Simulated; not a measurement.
# CuPt6: a trial structure relaxed, part 3 of 3

Aim: relax a trial structure of CuPt6 and see where it ends.

DFT PBE, scalar-relativistic, plane waves, PAW. Earlier steps stand in the parts before.

### Step 4. Final relaxation

The end of the coarse run is made exact in the group found at a tolerance of 0.06 Å and reduced to its primitive cell.

File input.yaml:

```yaml
crystal:
  lattice:
    - [0.0, 4.2138366531, 4.2138366531]
    - [4.2138366531, 0.0, 4.2138366531]
    - [4.2138366531, 4.2138366531, 0.0]
  atoms:
    - { symbol: Cu, position: [0.0, 0.0, 0.0] }
    - { symbol: Pt, position: [0.2784687386, 0.7215312614, 0.7215312614] }
    - { symbol: Pt, position: [0.7215312614, 0.2784687386, 0.2784687386] }
    - { symbol: Pt, position: [0.7215312614, 0.2784687386, 0.7215312614] }
    - { symbol: Pt, position: [0.2784687386, 0.7215312614, 0.2784687386] }
    - { symbol: Pt, position: [0.7215312614, 0.7215312614, 0.2784687386] }
    - { symbol: Pt, position: [0.2784687386, 0.2784687386, 0.7215312614] }
basis:
  ecutwfc: 420
kpoints:
  mp_grid: { grid: [8, 8, 8] }
hamiltonian:
  xc: pbe
scf:
  occupations: { method: gaussian, width: 0.1 }
output:
  forces: true
  stress: true
  eigenvalues: true
relax:
  adjacent_minimum: "off"
  f_tol: 0.01
  max_steps: 80
  cell: { stress_tol: 0.05 }
```

The run is started by

```
> dft run input.yaml --threads 1 --pin off --max-ram 2560MiB --backend cpu --events-out ev --progress --plain --runs-dir out
```

Standard output:

```text
Warning: RAYON_NUM_THREADS=1 ignored (pool sized by the plan → 1); use --threads N
Engine: dft, x86_64-unknown-linux-gnu
Pseudopotentials: kind: paw
Pseudopotential: Cu, paw, valence charge 19, recommended cutoff 420 eV (normal), Cu.paw
Pseudopotential: Pt, paw, valence charge 18, recommended cutoff 420 eV (normal), Pt.paw
Functional definition: PBE
  parameter kappa = 0.804
  parameter beta = 0.06672455060314922
  exchange = pbe_x(kappa = kappa, mu = beta*pi^2/3)
  correlation = pbe_c(beta = beta)
Crystal: 7 atoms, lattice volume = 149.645 Å³
Basis set: ecut = 420 eV, 2891 PW (Γ), exchange–correlation on 80×80×80 points (8 copies of the dense FFT grid, shifted against one another)
Bands: 77, of which v1, the nominal top of the filled ones, is band 64 counted from 1 (63 counted from 0)
Symmetry: 48 space group operations
Space group: Fm-3m (ITA 225), of the structure as read, at distance tolerance 5.3e-5 Å
k-points: 29 of 512
Non-local potential: Cu, projectors of the file, l = 0: 3, l = 1: 2, l = 2: 3, l = 3: 1
Non-local potential: Pt, projectors of the file, l = 0: 3, l = 1: 2, l = 2: 2, l = 3: 1
PAW form: soft (Blöchl's): semilocal exchange-correlation on the pseudo side does not see the compensation charge
PAW one-centre angular grid: Cu, 590 points (default); XC on 64 Gauss nodes
PAW one-centre angular grid: Pt, 590 points (default); XC on 64 Gauss nodes
Initial density: superposition of atomic densities (neutral atoms: chi_scale 0, normalization atom), corrected by the library's trained network
Initial wavefunctions: pseudopotential atomic-orbital guess
Functional: x = pbe(κ = 0.804, μ = 0.2195149727645171), c = pbe(β = 0.06672455060314922)
SCF iter   1: F=—  HF=-81756.956072 eV  |F-HF|=—  |Δ(HF+E_count)|=         —  Δρ=1.24e-2  dr2=1.03e-1  ethr=1.77e-3  ⟨swp⟩=6.0  Hψ=7901  notcnv=0  defer=18
preconditioner: auto → LDOS  [metal: Δε(μ)=0.014 eV  Ē_g=7.343 eV  σ=0.100 eV  W_gap=0.08  n_scr=58 (ndim 8)  ℏωp=25.6 eV  f_vac=0.099  D(μ)=11.30/eV (n_scr^D=136)  β→1.0]
SCF iter   2: F=—  HF=-81756.968672 eV  |F-HF|=—  |Δ(HF+E_count)|=   1.26e-2  Δρ=9.19e-3  dr2=9.70e-2  ethr=8.12e-5  ⟨swp⟩=2.1  Hψ=4403  notcnv=0  defer=121
SCF iter   3: F=—  HF=-81756.946724 eV  |F-HF|=—  |Δ(HF+E_count)|=   2.19e-2  Δρ=1.47e-3  dr2=7.61e-3  ethr=7.64e-5  ⟨swp⟩=2.0  Hψ=3375  notcnv=0  defer=121
SCF iter   4: F=—  HF=-81756.945714 eV  |F-HF|=—  |Δ(HF+E_count)|=   1.01e-3  Δρ=1.50e-3  dr2=2.31e-3  ethr=5.99e-6  ⟨swp⟩=2.0  Hψ=3937  notcnv=0  defer=121
SCF iter   5: F=—  HF=-81756.945594 eV  |F-HF|=—  |Δ(HF+E_count)|=   1.20e-4  Δρ=6.72e-4  dr2=5.39e-4  ethr=1.82e-6  ⟨swp⟩=1.7  Hψ=2266  notcnv=0  defer=121
SCF iter   6: F=—  HF=-81756.945567 eV  |F-HF|=—  |Δ(HF+E_count)|=   2.76e-5  Δρ=4.42e-4  dr2=2.31e-4  ethr=4.24e-7  ⟨swp⟩=1.7  Hψ=2321  notcnv=0  defer=121
SCF iter   7: F=—  HF=-81756.945553 eV  |F-HF|=—  |Δ(HF+E_count)|=   1.38e-5  Δρ=1.76e-4  dr2=3.96e-5  ethr=1.82e-7  ⟨swp⟩=1.3  Hψ=2124  notcnv=0  defer=121
SCF iter   8: F=—  HF=-81756.945555 eV  |F-HF|=—  |Δ(HF+E_count)|=   1.94e-6  Δρ=3.61e-5  dr2=1.73e-6  ethr=3.12e-8  ⟨swp⟩=2.0  Hψ=2695  notcnv=0  defer=121
SCF iter   9: F=-81756.945555 eV  HF=-81756.945555 eV  |F-HF|=3.55e-8  |Δ(HF+E_count)|=   1.70e-7  Δρ=6.19e-6  dr2=2.95e-8  ethr=7.87e-11  ⟨swp⟩=8.8  Hψ=10011  notcnv=0
SCF 1 converged in 9 iterations: F = -81756.945555 eV  dr2 = 2.95e-8
relax step   1: F+E_penalty+E_count = -81756.94555455 eV  Δ(F+E_penalty+E_count) = +0.000e0 eV  max|allowed force component| = 7.149e-2 eV/Å  Δτ_max = 0.0000 Å  P = +0.085 GPa  Ω = 149.645 Å³  (9 SCF iters, dr2 threshold 1.00e-7 eV, accepted)
Crystal: 7 atoms, lattice volume = 149.847 Å³
Initial density: handed on by an earlier stage of this run
Initial wavefunctions: those handed on with the density
iter 1 solved again at ethr=3.00e-7 eV; its pass at ethr=3.10e-3 eV (dr2=3.81e-4 eV) is discarded
SCF iter   1: F=—  HF=-81756.945654 eV  |F-HF|=—  |Δ(HF+E_count)|=         —  Δρ=7.44e-4  dr2=4.12e-4  ethr=3.00e-7  ⟨swp⟩=2.2  Hψ=8291  notcnv=0
preconditioner: auto → LDOS  [metal: Δε(μ)=0.021 eV  Ē_g=7.324 eV  σ=0.100 eV  W_gap=0.12  n_scr=58 (ndim 8)  ℏωp=25.6 eV  f_vac=0.107  D(μ)=11.68/eV (n_scr^D=136)  β→1.0]
SCF iter   2: F=—  HF=-81756.945632 eV  |F-HF|=—  |Δ(HF+E_count)|=   2.19e-5  Δρ=4.21e-4  dr2=1.41e-4  ethr=3.00e-7  ⟨swp⟩=2.4  Hψ=4081  notcnv=0
SCF iter   3: F=—  HF=-81756.945600 eV  |F-HF|=—  |Δ(HF+E_count)|=   3.17e-5  Δρ=1.17e-4  dr2=2.28e-5  ethr=1.11e-7  ⟨swp⟩=2.2  Hψ=3711  notcnv=0
SCF iter   4: F=—  HF=-81756.945599 eV  |F-HF|=—  |Δ(HF+E_count)|=   8.26e-7  Δρ=1.36e-4  dr2=2.77e-5  ethr=1.79e-8  ⟨swp⟩=2.0  Hψ=3685  notcnv=0
SCF iter   5: F=—  HF=-81756.945597 eV  |F-HF|=—  |Δ(HF+E_count)|=   2.03e-6  Δρ=6.71e-5  dr2=6.00e-6  ethr=1.79e-8  ⟨swp⟩=1.0  Hψ=2233  notcnv=0
SCF iter   6: F=-81756.945597 eV  HF=-81756.945597 eV  |F-HF|=1.32e-7  |Δ(HF+E_count)|=   3.59e-7  Δρ=1.17e-5  dr2=1.60e-7  ethr=2.51e-10  ⟨swp⟩=3.4  Hψ=8048  notcnv=0
SCF 2 converged in 6 iterations: F = -81756.945597 eV  dr2 = 1.60e-7
relax step   2: F+E_penalty+E_count = -81756.94559661 eV  Δ(F+E_penalty+E_count) = -4.206e-5 eV  max|allowed force component| = 4.685e-2 eV/Å  Δτ_max = 0.0031 Å  P = -0.259 GPa  Ω = 149.847 Å³  energy of the carried Pulay correction = -7.541e-5 eV  (6 SCF iters, dr2 threshold 3.19e-7 eV, accepted)
Crystal: 7 atoms, lattice volume = 149.571 Å³
iter 1 solved again at ethr=4.18e-8 eV; its pass at ethr=3.10e-3 eV (dr2=5.30e-5 eV) is discarded
SCF iter   1: F=—  HF=-81756.946041 eV  |F-HF|=—  |Δ(HF+E_count)|=         —  Δρ=2.58e-4  dr2=7.42e-5  ethr=4.18e-8  ⟨swp⟩=3.0  Hψ=8579  notcnv=0
preconditioner: auto → LDOS  [metal: Δε(μ)=0.018 eV  Ē_g=7.337 eV  σ=0.100 eV  W_gap=0.10  n_scr=58 (ndim 8)  ℏωp=25.6 eV  f_vac=0.106  D(μ)=11.63/eV (n_scr^D=136)  β→1.0]
SCF iter   2: F=—  HF=-81756.946042 eV  |F-HF|=—  |Δ(HF+E_count)|=   9.16e-7  Δρ=1.98e-4  dr2=3.33e-5  ethr=4.18e-8  ⟨swp⟩=2.4  Hψ=3963  notcnv=0
SCF iter   3: F=—  HF=-81756.946034 eV  |F-HF|=—  |Δ(HF+E_count)|=   8.33e-6  Δρ=3.94e-5  dr2=2.42e-6  ethr=2.62e-8  ⟨swp⟩=2.0  Hψ=4067  notcnv=0
SCF iter   4: F=—  HF=-81756.946033 eV  |F-HF|=—  |Δ(HF+E_count)|=   2.26e-7  Δρ=6.40e-5  dr2=4.72e-6  ethr=1.90e-9  ⟨swp⟩=2.0  Hψ=4069  notcnv=0
SCF iter   5: F=—  HF=-81756.946033 eV  |F-HF|=—  |Δ(HF+E_count)|=   1.15e-7  Δρ=5.62e-5  dr2=3.60e-6  ethr=1.90e-9  ⟨swp⟩=1.0  Hψ=2233  notcnv=0
SCF iter   6: F=—  HF=-81756.946033 eV  |F-HF|=—  |Δ(HF+E_count)|=   2.59e-7  Δρ=3.15e-5  dr2=1.13e-6  ethr=1.90e-9  ⟨swp⟩=1.0  Hψ=2233  notcnv=0
SCF iter   7: F=-81756.946033 eV  HF=-81756.946033 eV  |F-HF|=1.47e-8  |Δ(HF+E_count)|=   1.16e-7  Δρ=4.42e-6  dr2=2.50e-8  ethr=1.32e-10  ⟨swp⟩=3.1  Hψ=8009  notcnv=0
SCF 3 converged in 7 iterations: F = -81756.946033 eV  dr2 = 2.50e-8
relax step   3: F+E_penalty+E_count = -81756.94603283 eV  Δ(F+E_penalty+E_count) = -4.362e-4 eV  max|allowed force component| = 1.832e-3 eV/Å  Δτ_max = 0.0009 Å  P = +0.021 GPa  Ω = 149.571 Å³  energy of the carried Pulay correction = +2.775e-5 eV  (7 SCF iters, dr2 threshold 1.68e-7 eV, accepted)
Initial wavefunctions: pseudopotential atomic-orbital guess (no wavefunctions were taken with the density)
iter 1 solved again at ethr=2.29e-7 eV; its pass at ethr=3.10e-3 eV (dr2=2.90e-4 eV) is discarded
SCF iter   1: F=—  HF=-81756.945978 eV  |F-HF|=—  |Δ(HF+E_count)|=         —  Δρ=5.28e-6  dr2=2.15e-8  ethr=2.29e-7  ⟨swp⟩=3.6  Hψ=13839  notcnv=0
eigensolver tolerance schedule: the retry pair's looser diagonalisation over-reported the residual by 13526.49 of it (diagonalisation noise at 500.46 of the residual, at the tolerance the schedule requests for it); recorded, not acted on — ethr = c·dr2/N_el stays at c = 1.0e-1
preconditioner: auto → LDOS  [metal: Δε(μ)=0.019 eV  Ē_g=7.338 eV  σ=0.100 eV  W_gap=0.10  n_scr=58 (ndim 8)  ℏωp=25.6 eV  f_vac=0.107  D(μ)=11.63/eV (n_scr^D=136)  β→1.0]
SCF iter   2: F=—  HF=-81756.945985 eV  |F-HF|=—  |Δ(HF+E_count)|=   6.93e-6  Δρ=3.14e-6  dr2=7.54e-9  ethr=1.69e-11  ⟨swp⟩=3.9  Hψ=5473  notcnv=0
SCF iter   3: F=—  HF=-81756.945985 eV  |F-HF|=—  |Δ(HF+E_count)|=   1.60e-9  Δρ=1.62e-6  dr2=2.66e-9  ethr=5.94e-12  ⟨swp⟩=2.0  Hψ=4066  notcnv=0
SCF iter   4: F=—  HF=-81756.945985 eV  |F-HF|=—  |Δ(HF+E_count)|=  4.07e-10  Δρ=5.79e-7  dr2=2.99e-10  ethr=2.10e-12  ⟨swp⟩=2.0  Hψ=3845  notcnv=0
SCF iter   5: F=—  HF=-81756.945985 eV  |F-HF|=—  |Δ(HF+E_count)|=  5.82e-11  Δρ=2.57e-7  dr2=7.85e-11  ethr=1.00e-12  ⟨swp⟩=1.0  Hψ=2233  notcnv=0
SCF iter   6: F=-81756.945985 eV  HF=-81756.945985 eV  |F-HF|=1.16e-10  |Δ(HF+E_count)|=  5.82e-11  Δρ=2.06e-7  dr2=4.39e-11  ethr=1.00e-12  ⟨swp⟩=4.5  Hψ=7195  notcnv=0
SCF 4 converged in 6 iterations: F = -81756.945985 eV  dr2 = 4.39e-11
relax step   4: F+E_penalty+E_count = -81756.94598510 eV  Δ(F+E_penalty+E_count) = +4.774e-5 eV  max|allowed force component| = 1.796e-3 eV/Å  Δτ_max = 0.0000 Å  P = +0.021 GPa  Ω = 149.571 Å³  stress off target by 2.11e-2 GPa  SCF on the basis re-selected at this cell (its energy is not comparable with the rows above)  (6 SCF iters)
basis re-selected at this cell: Δ(F+E_penalty+E_count) = +4.774e-5 eV, ΔP = +0.000 GPa vs the last step (what re-selecting the basis moved, of the pressure what is left beyond the Pulay correction that the steps carried, after the strain that the cell walked since its last selection, with what the two solves' SCF thresholds leave and, on support functions, any second-order correction that the steps lacked; it is no measure of the basis error at this ecutwfc). This SCF's stress stands 2.11e-2 GPa from its target on what of the cell is left free (relax.cell.stress_tol is 5.00e-2 GPa) and its largest allowed force component is 1.80e-3 eV/Å (relax.f_tol is 1.00e-2 eV/Å): within both
SCF converged after 6 iterations
Free energy (F): -81756.945985 eV
Harris-Foulkes:  -81756.945985 eV  (|F-HF|=1.16e-10)
Internal energy: -81756.887819 eV  (E = F + TS)
E sigma→0 (E₀):  -81756.916902 eV
Entropy (-TS):   -0.058166 eV (-8.309 meV/atom)
Fermi energy:    13.343426 eV
--- Per-component energies (eV) ---
  E_band       = -2195.703804
  E_kinetic    = 4118.110235
  E_local      = -19926.446804  (includes V_loc(G=0)·N_el)
  E_nonlocal   = 1588.960598
  E_hartree    = 8060.550672
  E_xc         = -1652.416668
  E_vxc        = -1921.383896  (∫ρ·V_xc dr)
  E_paw        = -58383.122774  (= ΣΔE_a)
  E_vpaw       = -2176.047155  (= ΣTr[D̂ρ^β])
  E_aug_tail   = 0.001415  (compensation charges beyond the density's cutoff)
  E_ewald      = -15562.524492
  E_smearing   = -0.058166  (= −TS)
  E_closure    = -0.000000  (closes the sum)
  Σ components = -81756.945985   (vs F -81756.945985, Δ=0.00e0)
--- Forces (eV/Å), atoms counted from 1 ---
  atom   1  Cu     0.00000000    -0.00000000    -0.00000000
  atom   2  Pt    -0.00179624     0.00000000    -0.00000000
  atom   3  Pt     0.00179624     0.00000000     0.00000000
  atom   4  Pt    -0.00000000    -0.00179624    -0.00000000
  atom   5  Pt     0.00000000     0.00179624     0.00000000
  atom   6  Pt    -0.00000000    -0.00000000    -0.00179624
  atom   7  Pt     0.00000000     0.00000000     0.00179624
  max |Σ_I F_I| component: 3.14e-17 eV/Å
--- Stress (GPa, compression-positive) ---
        0.021057       0.000000       0.000000
        0.000000       0.021057       0.000000
        0.000000       0.000000       0.021057
  P = ⅓ Tr σ = 0.0211 GPa (0.211 kbar)
--- Band table (eV; the first three rows and the last of 29) ---
  k-point 0: bands = ["-99.4784", "-84.4816", "-84.4588", "-84.4588", "-84.4588", "-84.4474", "-84.4474", "-56.8484", "-56.8484", "-56.8484", "-39.1498", "-38.9548", "-38.9548", "-38.9548", "-38.7810", "-38.7810", "-38.6993", "-38.6993", "-38.6993", "-38.5578", "-38.5578", "-38.5578", "-38.5433", "-38.5433", "-38.5433", "-38.4594", "-38.4594", "-38.4594", "5.1482", "7.9301", "7.9301", "7.9301", "8.2308", "8.2308", "8.2308", "8.4766", "9.1214", "9.1214", "9.3907", "9.6332", "9.6332", "10.4367", "10.4367", "10.4367", "10.8515", "10.8515", "10.8515", "11.3047", "11.3047", "11.3047", "11.9079", "12.0510", "12.0510", "12.0510", "12.6347", "12.6347", "13.4121", "13.4121", "13.4121", "13.5800", "13.5800", "13.7367", "13.7367", "13.7367", "13.7705", "15.8994", "15.8994", "15.8994", "15.9040", "15.9040", "15.9040", "16.8269", "16.8269", "16.8269", "19.8174", "19.8174", "21.8437"]
  k-point 1: bands = ["-99.4784", "-84.4815", "-84.4589", "-84.4587", "-84.4587", "-84.4474", "-84.4474", "-56.8484", "-56.8484", "-56.8484", "-39.1472", "-38.9564", "-38.9533", "-38.9533", "-38.7818", "-38.7818", "-38.6984", "-38.6981", "-38.6981", "-38.5586", "-38.5586", "-38.5570", "-38.5454", "-38.5435", "-38.5435", "-38.4605", "-38.4605", "-38.4603", "5.2560", "7.8521", "7.9961", "7.9961", "8.2768", "8.2973", "8.2973", "8.5526", "9.1454", "9.1454", "9.4384", "9.6661", "9.6661", "10.3477", "10.3477", "10.5005", "10.7605", "10.8666", "10.8666", "10.9257", "11.3380", "11.3380", "11.9488", "12.0434", "12.0434", "12.0450", "12.6078", "12.6078", "13.2270", "13.2270", "13.3964", "13.4030", "13.4030", "13.5011", "13.5011", "13.6417", "13.7557", "15.0537", "15.6288", "15.6288", "16.3481", "16.3481", "16.3613", "17.0097", "17.0097", "17.5574", "20.3157", "20.3157", "22.0568"]
  k-point 2: bands = ["-99.4784", "-84.4813", "-84.4591", "-84.4586", "-84.4586", "-84.4476", "-84.4476", "-56.8484", "-56.8484", "-56.8484", "-39.1407", "-38.9603", "-38.9494", "-38.9494", "-38.7837", "-38.7837", "-38.6960", "-38.6951", "-38.6951", "-38.5609", "-38.5609", "-38.5548", "-38.5507", "-38.5436", "-38.5436", "-38.4632", "-38.4632", "-38.4625", "5.5666", "7.6282", "8.1524", "8.1524", "8.3973", "8.4926", "8.4926", "8.7636", "9.2267", "9.2267", "9.5588", "9.7710", "9.7710", "10.1278", "10.1448", "10.1448", "10.6751", "10.7844", "10.8349", "10.8349", "11.3948", "11.3948", "11.6907", "11.8343", "12.0175", "12.0175", "12.5221", "12.5221", "12.6890", "12.6890", "12.9796", "12.9796", "13.2305", "13.2367", "13.2367", "13.4991", "13.7464", "14.8004", "15.6445", "15.6445", "16.3400", "16.3627", "16.3627", "17.8613", "17.8613", "18.7948", "21.4645", "21.4645", "22.6932"]
  k-point 28: bands = ["-99.4784", "-84.4807", "-84.4588", "-84.4588", "-84.4588", "-84.4480", "-84.4476", "-56.8484", "-56.8484", "-56.8484", "-39.1276", "-38.9519", "-38.9457", "-38.9457", "-38.7970", "-38.7848", "-38.6917", "-38.6917", "-38.6834", "-38.5601", "-38.5600", "-38.5600", "-38.5517", "-38.5517", "-38.5484", "-38.4744", "-38.4666", "-38.4666", "6.4852", "7.4183", "8.5749", "8.5749", "8.8642", "8.8834", "8.8834", "9.3177", "9.4052", "9.4853", "9.6903", "9.8114", "9.8946", "9.9820", "9.9820", "10.1653", "10.4583", "10.5860", "10.5860", "10.8207", "10.8207", "10.8347", "10.9630", "10.9630", "11.7278", "11.7903", "11.8539", "11.8539", "12.0741", "12.4345", "12.5330", "12.9257", "12.9287", "12.9287", "12.9890", "13.0600", "13.3669", "13.3669", "13.4308", "15.9933", "16.3781", "18.4698", "18.4698", "20.6026", "20.6026", "21.6810", "22.0418", "22.1269", "23.1212"]
--- Relaxed structure (3 steps of the walk, 3 accepted, 1 SCFs on fresh bases) ---
  F+E_penalty+E_count = -81756.94598510 eV   max|allowed force component| = 1.796e-3 eV/Å   (the final SCF, on the basis selected at the relaxed cell)
  cell:  # Å, volume = 149.5711 Å³
    - [4.458450528783642e-34, 4.213140450738859, 4.213140450738859]
    - [4.213140450738859, -2.547686016447795e-34, 4.213140450738859]
    - [4.213140450738859, 4.213140450738859, -1.2738430082238982e-35]
  atoms:
    - { symbol: Cu, position: [-3.675653267832354e-21, -4.778349248182016e-20, 4.778349248182022e-20] }
    - { symbol: Pt, position: [0.2781990866642581, 0.7218009133357419, 0.7218009133357419] }
    - { symbol: Pt, position: [0.7218009133357419, 0.2781990866642581, 0.2781990866642581] }
    - { symbol: Pt, position: [0.7218009133357419, 0.2781990866642581, 0.7218009133357419] }
    - { symbol: Pt, position: [0.2781990866642581, 0.7218009133357419, 0.2781990866642581] }
    - { symbol: Pt, position: [0.7218009133357419, 0.7218009133357419, 0.2781990866642581] }
    - { symbol: Pt, position: [0.2781990866642581, 0.2781990866642581, 0.7218009133357419] }
```

Run time: 74 s. Hardware: 1 thread of Intel Xeon Platinum 8259CL at 2.50GHz (Skylake/Cascade Lake), shared host; peak memory 0.64 GiB.

Relaxation path:

```
step  E - E(step 1) (eV/cell)  largest force component (eV/Å)  pressure (GPa)  volume (Å³)
   1                   0.0000                          0.0715            0.08       149.65
   2                   0.0000                          0.0468           -0.26       149.85
   3                  -0.0005                          0.0018            0.02       149.57
   4                  -0.0004                          0.0018            0.02       149.57
```

Step 1 is the start. Step 4 repeats the geometry before it on a plane-wave basis chosen anew for that cell, so its energy need not be comparable with the rows above.

Lengths and angles in the start's conventional setting:

|  | before | after | change |
| --- | --- | --- | --- |
| a (Å) | 8.428 | 8.426 | 0.0 % |
| b (Å) | 8.428 | 8.426 | 0.0 % |
| c (Å) | 8.428 | 8.426 | 0.0 % |
| volume (Å³/atom) | 21.38 | 21.37 | 0.0 % |
| shortest distance (Å) | 2.347 | 2.344 | -0.1 % |
| space group (0.01 Å) | Fm-3m | Fm-3m | same |

The run keeps the 48 symmetry operations of the start, so it could not have lowered the symmetry.

### Step 5. Outcome

This closing draws on all 3 parts. Changes of volume or cell count from the first structure of part 1.

```
                              quantity                                                                      value
symmetry at the end (tolerance 0.05 Å)                                                space group Fm-3m (No. 225)
                     conventional cell  a = 8.426 Å, b = 8.426 Å, c = 8.426 Å, α = 90.00°, β = 90.00°, γ = 90.00°
                                volume                                                              21.37 Å³/atom
              energy over the elements                                                              +0.91 eV/atom
                       gap on the mesh                                                               none (metal)
```

**Reading.** The space group Fm-3m (No. 225) is kept, and the volume per atom grows by 29.0 % from the first guess. The formation energy is positive, so the separate elements lie lower. No finished test with a distortion of lower symmetry is shown, so the end may be a saddle point. The runs treat Pt without spin-orbit coupling. Where forces pass 15 eV/Å atoms stand far too close, the PAW spheres overlap strongly and those numbers are rough.
